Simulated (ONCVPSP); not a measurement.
**Pseudopotential generation for zinc: ONCV, PBE**

Task: generate the file, and judge it by its errors in other configurations, its logarithmic derivatives, its ghosts and its cutoff.

Method: ONCVPSP 4.0.1, PBE, scalar-relativistic.

### Step 1. Settings

The settings as typed:

```json
{
  "element": "zinc (Zn, Z = 30)",
  "type": "optimised norm-conserving Vanderbilt (ONCV)",
  "frozen core": "[Ar]",
  "valence charge": "12",
  "reference configuration": "3d10 4s2",
  "partial waves": "4s: rc 1.50 bohr, ncon 3, nbas 6, qcut 4 1/bohr, 3 projectors, debl 3.8 Ha; p scattering state at 0.27 Ha: rc 1.50 bohr, ncon 4, nbas 8, qcut 6.3 1/bohr, 1 projector; 3d: rc 1.00 bohr, ncon 5, nbas 10, qcut 12.9 1/bohr, 3 projectors, debl 0.9 Ha",
  "local potential": "polynomial inside 0.70 bohr (lpopt 5, dvloc0 0 Ha)",
  "core correction": "Teter function, fcfact 4.5, rcfact 1.1"
}
```

The nodes and maxima of the atom's own shells, from an earlier all-electron run, set the scale for the radii.

All-electron outer shells of the reference configuration (PBE, scalar-relativistic, ld1.x):

```tsv
shell	level (eV)	outermost node (bohr)	outermost maximum (bohr)
3p	-83.40	0.25	0.59
3d	-10.14	–	0.57
4s	-5.98	0.85	2.09
4p	-1.12	0.92	3.08
```

### Step 2. The generation run

The input, Zn.dat:

```
# ATOM AND REFERENCE CONFIGURATION
# atsym  z   nc   nv     iexc    psfile
  Zn 30.00    5    2        4      upf
#
#   n    l    f
    1    0    2.00
    2    0    2.00
    2    1    6.00
    3    0    2.00
    3    1    6.00
    3    2   10.00
    4    0    2.00
#
# PSEUDOPOTENTIAL AND OPTIMIZATION
# lmax
    2
#
#   l,   rc,      ep,       ncon, nbas, qcut
    0    1.50    0.00    3    6    4.00
    1    1.50    0.27    4    8    6.30
    2    1.00    0.00    5   10   12.90
#
# LOCAL POTENTIAL
# lloc, lpopt,  rc(5),   dvloc0
    4    5    0.70    0.00
#
# VANDERBILT-KLEINMAN-BYLANDER PROJECTORs
# l, nproj, debl
    0    3    3.80
    1    1    1.90
    2    3    0.90
#
# MODEL CORE CHARGE
# icmod, fcfact, rcfact
    3    4.50    1.10
#
# LOG DERIVATIVE ANALYSIS
# epsh1, epsh2, depsh
   -2.00    5.00    0.02
#
# OUTPUT GRID
# rlmax, drl
    6.00    0.01
#
# TEST CONFIGURATIONS
# ncnf
    4
# nvcnf
#   n    l    f
    2
    3    2   10.00
    4    0    1.00
#
    2
    3    2   10.00
    4    0    0.00
#
    2
    3    2    9.00
    4    0    0.00
#
    3
    3    2    9.00
    4    0    2.00
    4    1    1.00
#
```

Launch:

```bash
$ oncvpsp.x < Zn.dat > Zn.out
```

The output, Zn.out (without the consistency checks and plot data):

```text
ONCVPSP  (Optimized Norm-Conservinng Vanderbilt PSeudopotential)
scalar-relativistic version 4.0.1

#   n    l    f        energy (Ha)
    1    0    2.00    -3.5006446E+02
    2    0    2.00    -4.2567923E+01
    2    1    6.00    -3.6897366E+01
    3    0    2.00    -4.7492011E+00
    3    1    6.00    -3.0649849E+00
    3    2   10.00    -3.7265387E-01
    4    0    2.00    -2.1971926E-01

Reference configufation results
  iterations    29
  all-electron total energy (Ha)   -1.79601874D+03

Begin loop to  construct optimized pseudo wave functions
and semi-local pseudopoentials for all angular momenta

   Wellstate for l =  0  n =  6
     eigenvalue =   3.5803
     asymptotic potential =   4.0803
     half-point radius =  3.0764

   Wellstate for l =  0  n =  7
     eigenvalue =   7.3803
     asymptotic potential =   7.8803
     half-point radius =  2.8699

Calculating optimized projector #   1

 for l=   0

    Fraction of norm inside rc  0.107708
    Optimizing pswf for qcut=   3.99 a_B^-1,  ecut=   7.97 Ha
    Residual kinetic energy error=  2.78D-04 Ha

    Energy error per electron        Cutoff
         Ha          eV             Ha
         0.01000     0.27211        3.76
         0.00100     0.02721        6.15
         0.00010     0.00272       36.70
         0.00001     0.00027       89.68

Calculating optimized projector #   2

 for l=   0

    Fraction of norm inside rc  0.101689
    Optimizing pswf for qcut=   3.99 a_B^-1,  ecut=   7.97 Ha
    Residual kinetic energy error=  6.60D-02 Ha

    Energy error per electron        Cutoff
         Ha          eV             Ha
         0.01000     0.27211       45.24
         0.00100     0.02721       73.38
         0.00010     0.00272       84.01
         0.00001     0.00027      119.50

Calculating optimized projector #   3

 for l=   0

    Fraction of norm inside rc  0.065951
    Optimizing pswf for qcut=   3.99 a_B^-1,  ecut=   7.97 Ha
    Residual kinetic energy error=  3.37D-01 Ha

    Energy error per electron        Cutoff
         Ha          eV             Ha
         0.01000     0.27211       59.44
         0.00100     0.02721      103.65
         0.00010     0.00272      131.89
         0.00001     0.00027      185.58

   Wellstate for l =  1  n =  4
     eigenvalue =   0.2700
     asymptotic potential =   0.7700
     half-point radius =  2.8538

Calculating optimized projector #   1

 for l=   1

    Fraction of norm inside rc  0.116713
    Optimizing pswf for qcut=   6.31 a_B^-1,  ecut=  19.91 Ha
    Residual kinetic energy error=  1.92D-03 Ha

    Energy error per electron        Cutoff
         Ha          eV             Ha
         0.01000     0.27211       14.17
         0.00100     0.02721       32.65
         0.00010     0.00272       88.47
         0.00001     0.00027      121.26

   Wellstate for l =  2  n =  4
     eigenvalue =   0.5273
     asymptotic potential =   1.0273
     half-point radius =  4.5080

   Wellstate for l =  2  n =  5
     eigenvalue =   1.4273
     asymptotic potential =   1.9273
     half-point radius =  4.3351

Calculating optimized projector #   1

 for l=   2

    Fraction of norm inside rc  0.674502
    Optimizing pswf for qcut=  12.88 a_B^-1,  ecut=  82.95 Ha
    Residual kinetic energy error=  1.70D-03 Ha

    Energy error per electron        Cutoff
         Ha          eV             Ha
         0.01000     0.27211       72.09
         0.00100     0.02721      106.16
         0.00010     0.00272      349.33
         0.00001     0.00027      394.93

Calculating optimized projector #   2

 for l=   2

    Fraction of norm inside rc  0.051526
    Optimizing pswf for qcut=  12.88 a_B^-1,  ecut=  82.95 Ha
    Residual kinetic energy error=  2.12D-04 Ha

    Energy error per electron        Cutoff
         Ha          eV             Ha
         0.01000     0.27211       59.07
         0.00100     0.02721       74.35
         0.00010     0.00272       89.37
         0.00001     0.00027      195.97

Calculating optimized projector #   3

 for l=   2

    Fraction of norm inside rc  0.043690
    Optimizing pswf for qcut=  12.88 a_B^-1,  ecut=  82.95 Ha
    Residual kinetic energy error=  3.59D-04 Ha

    Energy error per electron        Cutoff
         Ha          eV             Ha
         0.01000     0.27211       61.72
         0.00100     0.02721       77.21
         0.00010     0.00272       91.38
         0.00001     0.00027      218.66

Construct Vanderbilt / Kleinmman-Bylander projectors

B matrix Hermiticity error, ll=   0
   1   2   -1.7933E-04
   1   3    3.2970E-04
   2   3    2.3151E-04

  Orthonormal projector coefficients -4.8242E+01  1.9743E+01  2.4781E+00

B matrix Hermiticity error, ll=   2
   1   2    9.3783E-05
   1   3   -1.8859E-04
   2   3    2.9611E-05

  Orthonormal projector coefficients -3.0331E+02 -1.1898E+01 -5.2965E+00

Model core correction analysis
  based on d2Exc/dn_idn_j

d2excae - all-electron derivatives

   -2.747084D-02   -6.134413D-03
   -6.133193D-03   -3.284590D-02

d2excps - pseudofunction derivatives with no core correction

   -4.423932D-02   -6.521239D-03
   -6.519709D-03   -3.376934D-02

rms 2nd derivative error    8.401392E-03

rmatch, rhocmatch    0.8398   12.0181

Teter function model core charge with specified parameters

d2excps - pseudofunction derivatives with core correction

   -3.690942D-02   -6.463772D-03
   -6.462237D-03   -3.373922D-02

rms 2nd derivative error    4.746089E-03

Pseudoatom total energy  -62.311221

Diagnostic tests using Vanderbilt-Kleinman-Bylander pseudopotentials
  1 or more projectors used as specified by nproj input data

   l    rcore       rmatch      e in        delta e   norm test  slope test

   0   1.5003687   1.5459231  -0.2197193  -0.0000397   0.9998798   1.0001975
   0   1.5003687   1.5459231   3.5802807   0.0000536   1.0003170   1.0003170
   0   1.5003687   1.5459231   7.3802808   0.0001473   1.0003577   1.0003577

   1   1.5003687   1.5459231   0.2700000   0.0000139   1.0000006   1.0000006

   2   1.0049241   1.0354358  -0.3726539   0.0000195   1.0001883   1.0002301
   2   1.0049241   1.0354358   0.5273461   0.0000042   1.0003187   1.0003187
   2   1.0049241   1.0354358   1.4273461  -0.0000078   1.0003809   1.0003809

 Testing for bound ghosts
   n   l    E NL Schr. Eq   E Basis Diag.   E Cutoff

       0                      -12.761623    115.10  WARNING - GHOST(-)
       0                       -3.434113    115.10  WARNING - GHOST(-)
   1   0       -0.219759       -0.167656    115.10

       1                       -1.669288     97.17  WARNING - GHOST(-)
   2   1       -0.040970        0.107003     97.17

       2                       -1.324967    670.84  WARNING - GHOST(-)
   3   2       -0.372634       -0.359029    670.84

 Testing for highly-localized positive-energy ghosts
       l    <radius>/rc     E Basis Diag.   E Cutoff

       0        0.260120       29.199608    115.10  WARNING - GHOST(+)

Test configuration 0

   n   l     f        eae           eps        diff
   1   0  2.0000 -350.06445616
   2   0  2.0000  -42.56792348
   2   1  6.0000  -36.89736575
   3   0  2.0000   -4.74920109
   3   1  6.0000   -3.06498485
   3   2 10.0000   -0.37265387   -0.37263440    1.95D-05
   4   0  2.0000   -0.21971926   -0.21975895   -3.97D-05

    Total energies and differences
      AE_ref= -1.79601874D+03  AE_tst= -1.79601874D+03  dif=  0.00D+00
      PS_ref= -6.23112212D+01  PS_tst= -6.23112212D+01  dif= -6.39D-14
      PSP excitation error=  6.39D-14

Test configuration 1

   n   l     f        eae           eps        diff
   1   0  2.0000 -350.42135238
   2   0  2.0000  -42.91734076
   2   1  6.0000  -37.24740084
   3   0  2.0000   -5.10449800
   3   1  6.0000   -3.42081080
   3   2 10.0000   -0.72618666   -0.72395126    2.24D-03
   4   0  1.0000   -0.51441851   -0.51430428    1.14D-04

    Total energies and differences
      AE_ref= -1.79601874D+03  AE_tst= -1.79565534D+03  dif=  3.63D-01
      PS_ref= -6.23112212D+01  PS_tst= -6.19477537D+01  dif=  3.63D-01
      PSP excitation error= -6.63D-05

Test configuration 2

   n   l     f        eae           eps        diff
   1   0  2.0000 -350.83756540
   2   0  2.0000  -43.32207430
   2   1  6.0000  -37.65307431
   3   0  2.0000   -5.51656336
   3   1  6.0000   -3.83325218
   3   2 10.0000   -1.13393886   -1.12694616    6.99D-03

    Total energies and differences
      AE_ref= -1.79601874D+03  AE_tst= -1.79497759D+03  dif=  1.04D+00
      PS_ref= -6.23112212D+01  PS_tst= -6.12708319D+01  dif=  1.04D+00
      PSP excitation error=  7.64D-04

Test configuration 3

   n   l     f        eae           eps        diff
   1   0  2.0000 -351.62881192
   2   0  2.0000  -44.13272502
   2   1  6.0000  -38.46184034
   3   0  2.0000   -6.28704514
   3   1  6.0000   -4.59603184
   3   2  9.0000   -1.86385530   -1.86395859   -1.03D-04

    Total energies and differences
      AE_ref= -1.79601874D+03  AE_tst= -1.79348800D+03  dif=  2.53D+00
      PS_ref= -6.23112212D+01  PS_tst= -5.97855165D+01  dif=  2.53D+00
      PSP excitation error=  5.04D-03

Test configuration 4

   n   l     f        eae           eps        diff
   1   0  2.0000 -350.40208064
   2   0  2.0000  -42.93191307
   2   1  6.0000  -37.25876003
   3   0  2.0000   -5.07997415
   3   1  6.0000   -3.38930917
   3   2  9.0000   -0.66871581   -0.68113781   -1.24D-02
   4   0  2.0000   -0.31815864   -0.31678358    1.38D-03
   4   1  1.0000   -0.09535831   -0.09523976    1.19D-04

    Total energies and differences
      AE_ref= -1.79601874D+03  AE_tst= -1.79556879D+03  dif=  4.50D-01
      PS_ref= -6.23112212D+01  PS_tst= -6.18560765D+01  dif=  4.55D-01
      PSP excitation error= -5.19D-03
```

Run time: 3.8 s. Hardware: 1 thread, shared host.

Partial waves on a coarse radial grid (AE all-electron, PS pseudo):

| r (bohr) | 3d AE | 3d PS |
| --- | --- | --- |
| 0.075 | 0.0645 | 0.0153 |
| 0.150 | 0.2750 | 0.0980 |
| 0.225 | 0.5278 | 0.2641 |
| 0.300 | 0.7446 | 0.5144 |
| 0.375 | 0.8987 | 0.7917 |
| 0.450 | 0.9908 | 0.9993 |
| 0.525 | 1.0309 | 1.1166 |
| 0.600 | 1.0331 | 1.1548 |
| 0.675 | 1.0095 | 1.1033 |
| 0.750 | 0.9700 | 1.0074 |
| 0.825 | 0.9215 | 0.9279 |
| 0.900 | 0.8685 | 0.8687 |
| 0.975 | 0.8143 | 0.8141 |
| 1.050 | 0.7606 | 0.7605 |
| 1.125 | 0.7088 | 0.7086 |
| 1.200 | 0.6593 | 0.6592 |
| 1.275 | 0.6127 | 0.6126 |
| 1.350 | 0.5690 | 0.5689 |
| 1.425 | 0.5283 | 0.5282 |
| 1.500 | 0.4904 | 0.4904 |
| 1.575 | 0.4553 | 0.4552 |
| 1.650 | 0.4228 | 0.4227 |
| 1.725 | 0.3927 | 0.3926 |
| 1.800 | 0.3649 | 0.3648 |
| 1.875 | 0.3391 | 0.3390 |
| 1.950 | 0.3153 | 0.3152 |

Densities times 4π (e/bohr³); a dash where the program caps the true core:

| r (bohr) | pseudo valence | true core | model core |
| --- | --- | --- | --- |
| 0.075 | 0.4221 | – | 52.96 |
| 0.225 | 13.78 | – | 44.79 |
| 0.375 | 44.59 | 80.44 | 31.85 |
| 0.525 | 45.29 | 48.76 | 18.81 |
| 0.675 | 26.8 | 27.74 | 9.029 |
| 0.825 | 12.77 | 13.04 | 3.389 |
| 0.975 | 7.13 | 5.602 | 0.9244 |
| 1.125 | 4.167 | 2.321 | 0.1564 |
| 1.275 | 2.542 | 0.9492 | 0.009511 |
| 1.425 | 1.633 | 0.3871 | 0.000294 |
| 1.575 | 1.105 | 0.1582 | 0.001058 |
| 1.725 | 0.778 | 0.06514 | 0.0002085 |
| 1.875 | 0.5655 | 0.02701 | 4.99e-06 |

### Step 3. Transferability, from the output's test configurations

Excitation and ionisation energies from 3d10 4s2, with the error of the potential.

| valence configuration | charge | ΔE all-electron (eV) | error AE − PS (meV) |
| --- | --- | --- | --- |
| 3d10 4s1 | +1 | 9.889 | -1.8 |
| 3d10 4s0 | +2 | 28.331 | +21 |
| 3d9 4s0 | +3 | 68.865 | +137 |
| 3d9 4s2 4p1 | 0 | 12.244 | -141 |

### Step 4. Scattering by logarithmic derivatives

Taken from the files of the generation run. The phase is arctan(r·R′/R) of the radial function R, unwrapped, with energies in Ha. A pole is an energy at which the radial function vanishes at the test radius. The pseudo phase is shifted by a multiple of π to meet the all-electron one at the reference energy. Levels narrower than the energy grid can be missing from the poles. The last column is the largest difference on the grid between −0.5 and +0.5 Ha.

| channel | radius (bohr) | reference (Ha) | poles AE | poles PS | window around the reference with phases within 0.05 rad (Ha) | largest difference near zero (rad) |
| --- | --- | --- | --- | --- | --- | --- |
| s | 1.52 | -0.22 | none | none | the whole range | 0.000 |
| p | 1.52 | 0.27 | none | -1.59, 4.75 | -1.1 to 3.6 | 0.004 |
| d | 1.02 | -0.37 | 1.51 | -1.75, 1.51 | above -1.7 | 0.000 |

Phases (rad) along the scan:

| E (Ha) | p AE | p PS | d AE | d PS |
| --- | --- | --- | --- | --- |
| -1.98 | 1.277 | 3.978 | 0.220 | 3.360 |
| -1.62 | 1.214 | 1.642 | -0.102 | -0.101 |
| -1.26 | 1.148 | 1.228 | -0.456 | -0.456 |
| -0.90 | 1.068 | 1.094 | -0.768 | -0.768 |
| -0.54 | 0.963 | 0.971 | -1.006 | -1.006 |
| -0.18 | 0.815 | 0.817 | -1.177 | -1.177 |
| 0.18 | 0.595 | 0.595 | -1.302 | -1.302 |
| 0.54 | 0.270 | 0.269 | -1.397 | -1.397 |
| 0.90 | -0.150 | -0.155 | -1.472 | -1.472 |
| 1.26 | -0.550 | -0.566 | -1.533 | -1.533 |
| 1.62 | -0.843 | -0.868 | -1.586 | -1.586 |
| 1.98 | -1.037 | -1.068 | -1.633 | -1.633 |
| 2.34 | -1.167 | -1.203 | -1.677 | -1.677 |
| 2.70 | -1.259 | -1.298 | -1.719 | -1.719 |
| 3.06 | -1.326 | -1.369 | -1.761 | -1.761 |
| 3.42 | -1.378 | -1.425 | -1.803 | -1.803 |
| 3.78 | -1.420 | -1.471 | -1.849 | -1.849 |
| 4.14 | -1.454 | -1.511 | -1.899 | -1.899 |
| 4.50 | -1.483 | -1.547 | -1.955 | -1.955 |
| 4.86 | -1.508 | -1.581 | -2.020 | -2.020 |

### Step 5. Plane-wave cutoff and ghosts

Read off the output, the cutoffs (Ha) at which the residual kinetic energy of the hardest occupied pseudo-wave falls to 1 and 0.1 mHa per electron: 106 Ha and 349 Ha.

The program's own ghost test: GHOST(-) flagged for s at -347.3 eV, s at -93.4 eV, p at -45.4 eV, d at -36.1 eV; GHOST(+) flagged for s at 794.6 eV.

Cutoff (Ha) at which the first wave of each channel reaches a given error (Ha per electron):

| error | s | p | d |
| --- | --- | --- | --- |
| 1.0e-02 | 3.8 | 14.2 | 72.1 |
| 3.2e-03 | 5.0 | 18.1 | 78.8 |
| 1.0e-03 | 6.1 | 32.7 | 106.2 |
| 3.2e-04 | 7.8 | 78.5 | 244.0 |
| 1.0e-04 | 36.7 | 88.5 | 349.3 |
| 3.2e-05 | 62.6 | 96.1 | 375.3 |
| 1.0e-05 | 89.7 | 121.3 | 394.9 |

### Step 6. What came out

| quantity | value |
| --- | --- |
| cutoffs for 1 and 0.1 mHa per electron, occupied waves | 106 Ha and 349 Ha |
| bound ghosts | s at -347.26 eV, s at -93.45 eV, p at -45.42 eV, d at -36.05 eV |
| GHOST(+) flags | s at 795 eV |
| largest test error (AE − PS) | -141 meV, for 3d9 4s2 4p1 |
| largest phase difference near zero energy, channels read | 0.004 rad |
| rms error of d²Exc/dn², without and with the model core | 8.40 and 4.75 mHa |

A bound ghost (s, p, d) makes it unfit for use: electrons can fall into a state that the atom doesn't have. By total energies transferability is poor: the largest error is 141 meV on 12.2 eV, for 3d9 4s2 4p1. By its cutoff, 106 Ha for the looser tolerance, it is very hard. The tighter tolerance needs 349 Ha, and converged work needs a cutoff nearer that. At the looser tolerance the 3d wave is the slowest; 4s needs 6 Ha. Near zero energy the phases of the channels with partial waves agree within 0.004 rad. The pseudo curves have poles with no partner nearby in the atom's: p at -1.59 Ha, d at -1.75 Ha. The program also flags highly localised states, GHOST(+) (s). These are tests on the free atom; a crystal test is still owed.
